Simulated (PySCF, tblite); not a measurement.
# CH10GeO2Si2: geometry, infrared bands and NMR shifts

Aim: predict the infrared bands and NMR shifts of CH10GeO2Si2 (`C[O][GeH2][SiH2]O[SiH3]`).

Programs: tblite 0.8.0 and PySCF 2.14.0, with density-fitted response routines of our own. Each step states its level of theory. These are calculated values for one molecule in the gas phase, unless marked as measured. Atoms are numbered from 0 throughout.

### 1 Starting geometry

16 atoms, charge 0, multiplicity 1; geometry from: force field or distance geometry start.

Bonds of the start (Å): C0–O1 1.40, O1–Ge2 1.75, Ge2–Si3 2.28, Si3–O4 1.73, O4–Si5 1.71, C0–H6 1.11, C0–H7 1.11, C0–H8 1.12, Ge2–H9 1.55, Ge2–H10 1.57, Si3–H11 1.48, Si3–H12 1.49, Si5–H13 1.47, Si5–H14 1.48, Si5–H15 1.46.

### 2 Relaxing the molecule with GFN2-xTB

Job settings and geometry (Å):

```
{"job": {"kind": "relax", "xc": "GFN2-xTB", "basis": "xTB"}, "charge": 0, "multiplicity": 1}
C      3.013300    -0.352200     0.318600
O      2.336800     0.159000    -0.789500
Ge     0.682400     0.649800    -0.485600
Si    -0.587100    -0.822800     0.708600
O     -1.825400     0.049500     1.543400
Si    -2.979900     0.495700     0.361100
H      4.103100    -0.235700     0.123200
H      2.811900     0.190300     1.262600
H      2.852100    -1.457400     0.403600
H      0.537800     2.034500     0.203000
H     -0.012500     0.809300    -1.885600
H     -1.297500    -1.746300    -0.207400
H      0.198500    -1.652000     1.664200
H     -4.322200     0.690100     0.929500
H     -2.514700     1.762700    -0.246300
H     -3.004200    -0.565400    -0.647300
```

On the command line:

```console
$ OMP_NUM_THREADS=1 python probes_run.py task.json out
```

The driver reads the jobs from task.json and runs them one after another.

Output:

```text
step      E/eV     max force
  0    -567.30007    2.790
  1    -567.52712    1.871
  2    -567.69159    0.894
  3    -567.74205    0.715
  4    -567.86117    0.655
  5    -567.90299    0.688
  6    -568.00771    0.634
  7    -568.05873    0.680
  8    -568.11444    0.528
  9    -568.14747    0.480
 10    -568.17764    0.420
 11    -568.20647    0.428
 12    -568.23134    0.372
 13    -568.25221    0.292
 14    -568.27130    0.312
 15    -568.28629    0.323
 16    -568.29873    0.335
 17    -568.31143    0.309
 18    -568.32557    0.305
 19    -568.34164    0.367
 20    -568.35731    0.320
 21    -568.37099    0.271
 22    -568.38148    0.236
 23    -568.38866    0.186
 24    -568.39450    0.178
 25    -568.40025    0.149
 26    -568.40538    0.292
 27    -568.40738    0.170
 28    -568.41217    0.146
 29    -568.41362    0.089
 30    -568.41452    0.090
 31    -568.41547    0.123
 32    -568.41679    0.123
 33    -568.41792    0.098
 34    -568.41873    0.060
 35    -568.41928    0.065
 36    -568.41977    0.065
 37    -568.42024    0.068
 38    -568.42067    0.059
 39    -568.42107    0.050
 40    -568.42146    0.058
 41    -568.42181    0.049
 42    -568.42210    0.038
 43    -568.42237    0.038
 44    -568.42272    0.051
 45    -568.42311    0.068
 46    -568.42345    0.053
 47    -568.42369    0.035
 48    -568.42388    0.033
 49    -568.42414    0.059
 50    -568.42450    0.081
 51    -568.42492    0.077
 52    -568.42528    0.047
 53    -568.42553    0.033
 54    -568.42573    0.049
 55    -568.42595    0.083
 56    -568.42626    0.072
 57    -568.42689    0.047
 58    -568.42716    0.041
 59    -568.42751    0.041
 60    -568.42774    0.043
 61    -568.42801    0.038
 62    -568.42831    0.038
 63    -568.42859    0.034
 64    -568.42877    0.063
 65    -568.42903    0.039
 66    -568.42935    0.036
 67    -568.42968    0.043
 68    -568.43001    0.042
 69    -568.43039    0.041
 70    -568.43079    0.045
 71    -568.43126    0.052
 72    -568.43182    0.060
 73    -568.43240    0.060
 74    -568.43268    0.106
 75    -568.43338    0.056
 76    -568.43378    0.045
 77    -568.43436    0.048
 78    -568.43481    0.054
 79    -568.43533    0.063
 80    -568.43566    0.059
 81    -568.43602    0.044
 82    -568.43630    0.061
 83    -568.43657    0.064
 84    -568.43683    0.041
 85    -568.43700    0.034
 86    -568.43714    0.033
 87    -568.43729    0.036
 88    -568.43748    0.029
 89    -568.43759    0.028
 90    -568.43770    0.030
 91    -568.43785    0.044
 92    -568.43804    0.046
 93    -568.43820    0.029
 94    -568.43829    0.023
 95    -568.43834    0.017
 96    -568.43838    0.024
 97    -568.43843    0.016
 98    -568.43852    0.017
 99    -568.43856    0.018
100    -568.43864    0.014
101    -568.43869    0.012
102    -568.43872    0.013
103    -568.43874    0.015
104    -568.43877    0.013
105    -568.43881    0.013
106    -568.43885    0.014
107    -568.43888    0.010
```

Step by step: (not every step is listed)

| step | energy from step 0 (eV) | largest force (eV/Å) |
| --- | --- | --- |
| 0 | 0.0000 | 2.7904 |
| 1 | -0.2270 | 1.8711 |
| 2 | -0.3915 | 0.8940 |
| 3 | -0.4420 | 0.7153 |
| 4 | -0.5611 | 0.6545 |
| 5 | -0.6029 | 0.6878 |
| 6 | -0.7076 | 0.6335 |
| 7 | -0.7587 | 0.6796 |
| 8 | -0.8144 | 0.5278 |
| 17 | -1.0114 | 0.3089 |
| 26 | -1.1053 | 0.2920 |
| 35 | -1.1192 | 0.0651 |
| 44 | -1.1227 | 0.0512 |
| 53 | -1.1255 | 0.0326 |
| 62 | -1.1282 | 0.0379 |
| 71 | -1.1312 | 0.0522 |
| 80 | -1.1356 | 0.0587 |
| 89 | -1.1375 | 0.0278 |
| 98 | -1.1385 | 0.0169 |
| 102 | -1.1386 | 0.0130 |
| 103 | -1.1387 | 0.0153 |
| 104 | -1.1387 | 0.0130 |
| 105 | -1.1387 | 0.0131 |
| 106 | -1.1388 | 0.0137 |
| 107 | -1.1388 | 0.0101 |

Distances of close pairs at the start and the end, largest changes first:

| bond | before (Å) | after (Å) | change (Å) |
| --- | --- | --- | --- |
| Si3–O4 | 1.730 | 1.614 | -0.115 |
| O4–Si5 | 1.712 | 1.624 | -0.088 |
| Ge2–Si3 | 2.282 | 2.351 | +0.069 |
| Ge2–H10 | 1.571 | 1.513 | -0.058 |
| O1–Ge2 | 1.752 | 1.780 | +0.028 |
| C0–H8 | 1.120 | 1.095 | -0.025 |
| C0–H6 | 1.113 | 1.092 | -0.021 |
| Si3–H12 | 1.489 | 1.468 | -0.021 |

The next job starts from the end point, and lists it.

### 3 Vibrational analysis with GFN2-xTB

Job settings and geometry (Å):

```
{"job": {"kind": "ir", "xc": "GFN2-xTB", "basis": "xTB"}, "charge": 0, "multiplicity": 1}
C      3.191739    -0.367719     0.371682
O      2.401523     0.104973    -0.691042
Ge     0.731934     0.700398    -0.528966
Si    -0.576992    -0.936026     0.536257
O     -2.106485    -0.435799     0.662563
Si    -3.391575     0.498899     0.328522
H      4.146546    -0.686756    -0.050993
H      3.380874     0.415262     1.111302
H      2.726750    -1.219844     0.877811
H      0.850016     2.065964     0.168807
H      0.551554     1.053278    -1.989015
H     -0.608278    -2.195123    -0.213890
H     -0.153126    -1.170779     1.921815
H     -4.124783     0.556618     1.588833
H     -2.901404     1.808319    -0.102934
H     -4.125889    -0.182722    -0.734680
```

Output:

```text
mode    cm-1     km/mol
  1      17.6      0.32
  2      22.6      0.10
  3      41.5      1.25
  4      48.4      3.23
  5      66.9      1.36
  6      98.6      0.88
  7     128.3     13.01
  8     177.7      5.79
  9     221.0      1.60
 10     320.3     50.18
 11     352.9      5.96
 12     454.8     12.70
 13     477.5    135.72
 14     565.8     15.25
 15     596.4     18.02
 16     608.6     13.29
 17     613.9     83.16
 18     639.4     24.63
 19     666.0    709.85
 20     738.4    166.44
 21     759.4    209.26
 22     768.9    433.73
 23     778.2    259.96
 24     818.1    307.51
 25     849.4    146.03
 26    1063.5    151.62
 27    1100.7    588.40
 28    1134.3      2.65
 29    1145.4      5.73
 30    1418.4      0.85
 31    1488.2      3.85
 32    1492.7      2.24
 33    1719.3    534.49
 34    1908.6    492.73
 35    2198.8    315.88
 36    2217.1    179.47
 37    2248.7    352.26
 38    2274.6    326.36
 39    2292.0    191.45
 40    2911.8     60.30
 41    2932.5     40.48
 42    2971.9     42.16
```

Which atoms move in the most intense modes:

| cm⁻¹ | km/mol | atoms |
| --- | --- | --- |
| 666 | 709.9 | H10 47 %, H9 26 % |
| 769 | 433.7 | H13 31 %, H12 22 %, H11 20 % |
| 1101 | 588.4 | O4 77 %, Si3 11 % |
| 1719 | 534.5 | H9 95 % |
| 1909 | 492.7 | H10 95 % |
| 2199 | 315.9 | H12 90 % |
| 2249 | 352.3 | H14 90 % |
| 2275 | 326.4 | H15 85 % |

### 4 Nuclear shieldings: PBE0/pcSseg-1

The job, as its differences from that of step 3:

```diff
@@ -1,2 +1,2 @@
-{"job": {"kind": "ir", "xc": "GFN2-xTB", "basis": "xTB"}, "charge": 0, "multiplicity": 1}
+{"job": {"kind": "nmr", "xc": "PBE0", "basis": "pcSseg-1"}, "charge": 0, "multiplicity": 1}
 C      3.191739    -0.367719     0.371682
```

Level: GIAO PBE0/pcSseg-1 NMR shielding, non-relativistic, gas phase.

Output:

```text
coarse grid: 60504 points
cycle   1  E = -2849.4099088076  dE = -1.659e-01  |g| = 1.319e+00  |ddm| = 3.657e+00
cycle   2  E = -2848.9258431766  dE =  4.841e-01  |g| = 2.038e+00  |ddm| = 2.346e+00
cycle   3  E = -2849.6213966618  dE = -6.956e-01  |g| = 2.655e-01  |ddm| = 1.803e+00
cycle   4  E = -2849.6322872408  dE = -1.089e-02  |g| = 9.204e-02  |ddm| = 2.068e-01
cycle   5  E = -2849.6331589468  dE = -8.717e-04  |g| = 3.079e-02  |ddm| = 7.821e-02
cycle   6  E = -2849.6333239867  dE = -1.650e-04  |g| = 7.885e-03  |ddm| = 2.764e-02
cycle   7  E = -2849.6333325528  dE = -8.566e-06  |g| = 1.253e-03  |ddm| = 6.186e-03
final grid: 124240 points
cycle   8  E = -2849.6333731718  dE = -3.648e-08  |g| = 1.441e-03  |ddm| = 2.791e-03
cycle   9  E = -2849.6333729953  dE =  1.765e-07  |g| = 1.900e-03  |ddm| = 2.386e-03
cycle  10  E = -2849.6333734987  dE = -5.034e-07  |g| = 1.816e-04  |ddm| = 1.252e-03
cycle  11  E = -2849.6333735052  dE = -6.498e-09  |g| = 5.408e-05  |ddm| = 2.064e-04
cycle  12  E = -2849.6333735057  dE = -4.202e-10  |g| = 3.500e-06  |ddm| = 3.264e-05
converged SCF energy = -2849.6333735057

GIAO shielding tensors (ppm)
atom      isotropic    diamagn.    paramagn.     s11        s22        s33       span
  0 C      127.869     243.587    -115.719     99.284    100.704    183.619     84.335
  1 O      356.521     401.397     -44.877    290.441    375.989    403.131    112.690
  2 Ge    1411.134    2760.999   -1349.865   1274.047   1299.965   1659.389    385.342
  3 Si     381.740     879.488    -497.747    328.096    353.742    463.382    135.285
  4 O      347.915     399.156     -51.241    246.676    391.088    405.981    159.305
  5 Si     387.759     879.667    -491.908    350.467    354.028    458.783    108.317
  6 H       27.729      27.628       0.101     23.361     25.086     34.740     11.379
  7 H       28.164      29.315      -1.151     24.393     25.298     34.800     10.408
  8 H       28.419      30.471      -2.051     23.563     26.798     34.897     11.334
  9 H       26.167      31.121      -4.954     19.819     22.664     36.016     16.197
 10 H       26.436      31.120      -4.684     19.588     22.973     36.747     17.160
 11 H       25.887      29.317      -3.430     22.047     25.497     30.117      8.071
 12 H       25.771      29.499      -3.728     21.562     25.724     30.026      8.463
 13 H       26.643      28.087      -1.444     23.102     24.829     31.998      8.896
 14 H       26.860      30.365      -3.506     22.993     26.630     30.956      7.963
 15 H       26.658      28.633      -1.976     23.223     24.920     31.830      8.607
```

It took 74 s on 1 thread of Arm Neoverse N1, shared host; peak memory 0.99 GiB.

The references, computed at this level on geometries of the same kind, shield at (ppm): ¹H TMS 31.72, ¹³C TMS 186.9, ²⁹Si TMS 349.2, ¹⁷O H2O 336.1, ⁷³Ge GeMe4 1331. Their shielding less the atom's gives the shift. The references are single molecules in the gas phase, so shifts against H2O, NH3, PH3, H3PO4 or CFCl3 are not on the usual liquid scales and can be off by tens of ppm. Atoms listed in one row are averaged.

| atoms | environment | σ (ppm) | δ (ppm) |
| --- | --- | --- | --- |
| C0 | methyl carbon bonded to O | 127.9 | 59.1 |
| H11, H12 | hydrogen on a silicon bonded to Ge, O | 25.83 | 5.89 |
| H9, H10 | hydrogen on a germanium bonded to O, Si | 26.30 | 5.42 |
| H13, H14, H15 | hydrogen on a silicon bonded to O | 26.72 | 5.00 |
| H6, H7, H8 | hydrogen on a methyl carbon bonded to O | 28.10 | 3.61 |
| O4 | oxygen bonded to 2 Si | 347.9 | -11.8 |
| O1 | oxygen bonded to C, Ge | 356.5 | -20.4 |
| Ge2 | germanium bonded to O, Si, 2 H | 1411 | -80 |
| Si3 | silicon bonded to Ge, O, 2 H | 381.7 | -32.6 |
| Si5 | silicon bonded to O, 3 H | 387.8 | -38.6 |

Charges from the same density, by scheme (e):

| atoms | Mulliken | IAO | Hirshfeld | ESP fit |
| --- | --- | --- | --- | --- |
| C0 | -0.01 | -0.20 | -0.05 | -0.12 |
| O1 | -0.72 | -0.61 | -0.26 | -0.37 |
| Ge2 | 0.22 | 0.54 | 0.30 | 0.25 |
| Si3 | 0.78 | 0.75 | 0.33 | 0.48 |
| O4 | -0.72 | -0.89 | -0.30 | -0.43 |
| Si5 | 0.73 | 0.89 | 0.40 | 0.58 |

Mayer bond orders: C0–O1 0.93, O1–Ge2 0.81, Ge2–Si3 0.85, Si3–O4 0.93, O4–Si5 0.92.

Orbitals, density, ELF and potential are computed afterwards from the orbital file.

Frontier orbitals at PBE0/pcSseg-1, with the share of their density that lies nearest to each atom:

| orbital | energy (eV) | lies on |
| --- | --- | --- |
| HOMO | -7.29 | O1 50 %; Si3 9 %; H9 8 % |
| LUMO | -0.99 | Ge2 16 %; Si3 16 %; O4 10 % |

ELF in a plane through or near 6 of the atoms.

Values, 10 rows by 14 columns:
```
0.00 0.00 0.00 0.00 0.00 0.00 0.00 0.00 0.00 0.00 0.00 0.00 0.00 0.00
0.00 0.00 0.00 0.00 0.00 0.00 0.02 0.01 0.00 0.00 0.00 0.00 0.00 0.00
0.00 0.00 0.00 0.00 0.00 0.02 0.13 0.06 0.00 0.30 0.76 0.02 0.00 0.00
0.00 0.00 0.00 0.01 0.58 0.18 0.18 0.26 0.01 0.97 1.00 0.25 0.00 0.00
0.00 0.00 0.59 0.27 0.72 0.61 0.69 0.45 0.03 0.27 0.19 0.19 0.03 0.00
0.00 0.03 0.99 0.85 0.43 0.08 0.74 0.41 0.69 0.82 0.41 0.44 0.06 0.00
0.00 0.00 0.44 0.40 1.00 0.09 0.29 0.63 0.52 0.83 0.20 0.26 0.03 0.00
0.00 0.00 0.00 0.20 0.96 0.01 0.56 0.85 0.11 0.35 0.01 0.01 0.00 0.00
0.00 0.00 0.00 0.00 0.00 0.00 0.05 0.12 0.01 0.00 0.00 0.00 0.00 0.00
0.00 0.00 0.00 0.00 0.00 0.00 0.00 0.00 0.00 0.00 0.00 0.00 0.00 0.00
```
The map spans 13.6 Å across and 9.4 Å up, centred on the molecule. Atoms in the plane (x, y in Å): C0 (-3.2, -0.2), Ge2 (-0.7, 1.0), Si3 (0.5, -1.0), O4 (2.1, -0.7), Si5 (3.4, 0.1), H8 (-2.8, -1.2).

log10 of the density (e/Å³) in the same plane.

Ten even steps from ' ' (-4.0) to '@' (1.7):
```
                                                        
                      ......                            
                  ..::::::::::..    ........            
                ..::::--------::....::::::::..          
              ..::::--======----::::--------::..        
            ::--======++++++====----==++++==--::..      
        ..::--==++++++******++==----++****++==--..      
      ..----==++**##**##@@%%**++--==++******++==::..    
    ..::==++++**####**##@@%%**++====++**##**++==--::    
    ::--++****######**********++++++****@@%%**++--::..  
    ::--++**##@@##**++++**********######%%##**++--::..  
    ::--++****####**====++**%%%%##%%%%##**++++==--::..  
    ..::====++**##**====++**%%%%**####**++++====--::    
      ..::--==++**++==--++******++****++==----::::..    
        ..::--======----==++**++========--::::....      
            ..::::::::::--======----::::..              
              ........::::------::....                  
                      ....::::::....                    
                                                        
                                                        
```
The map spans 13.6 Å across and 9.4 Å up, centred on the molecule. Atoms in the plane (x, y in Å): C0 (-3.2, -0.2), Ge2 (-0.7, 1.0), Si3 (0.5, -1.0), O4 (2.1, -0.7), Si5 (3.4, 0.1), H8 (-2.8, -1.2).

On the surface of density 0.002 e/bohr³ the electrostatic potential runs from -1.53 V near O1 to 1.53 V near H14.

### 5 Results

| quantity | value |
| --- | --- |
| strongest single infrared mode (GFN2-xTB) | 666 cm⁻¹, 710 km/mol |
| zero-point energy (GFN2-xTB) | 62.0 kcal/mol |
| ¹³C shifts against TMS (PBE0/pcSseg-1) | 59.1 ppm |
| ¹H shifts against TMS (PBE0/pcSseg-1, means over atoms taken as alike) | 5.89, 5.42, 5.00, 3.61 ppm |
| ¹⁷O shifts against H2O (PBE0/pcSseg-1) | -11.8, -20.4 ppm |
| ⁷³Ge shifts against GeMe4 (PBE0/pcSseg-1) | -80 ppm |
| ²⁹Si shifts against TMS (PBE0/pcSseg-1) | -32.6, -38.6 ppm |
| surface potential, least and greatest | -1.53 V and 1.53 V |

What this shows: Relaxing lowered the energy by 1.139 eV in 107 steps; the close pair that moved most is Si3–O4, from 1.730 to 1.614 Å. No mode is imaginary among the 42: a minimum at this level. The strongest single mode, at 666 cm⁻¹, moves mainly H10 and H9. Unscaled tight-binding wavenumbers are off by several per cent, some by more. Its intensities can rank the bands wrongly. At PBE0/pcSseg-1: The widest tensor belongs to Ge2: span 385 ppm, with a paramagnetic part of -1350 ppm. By nearest atom (PBE0/pcSseg-1), the HOMO sits on O1 50 %; Si3 9 % and the LUMO on Ge2 16 %; Si3 16 %. Spin-orbit coupling is left out, which matters for shieldings and couplings at and beside the heavy atoms.
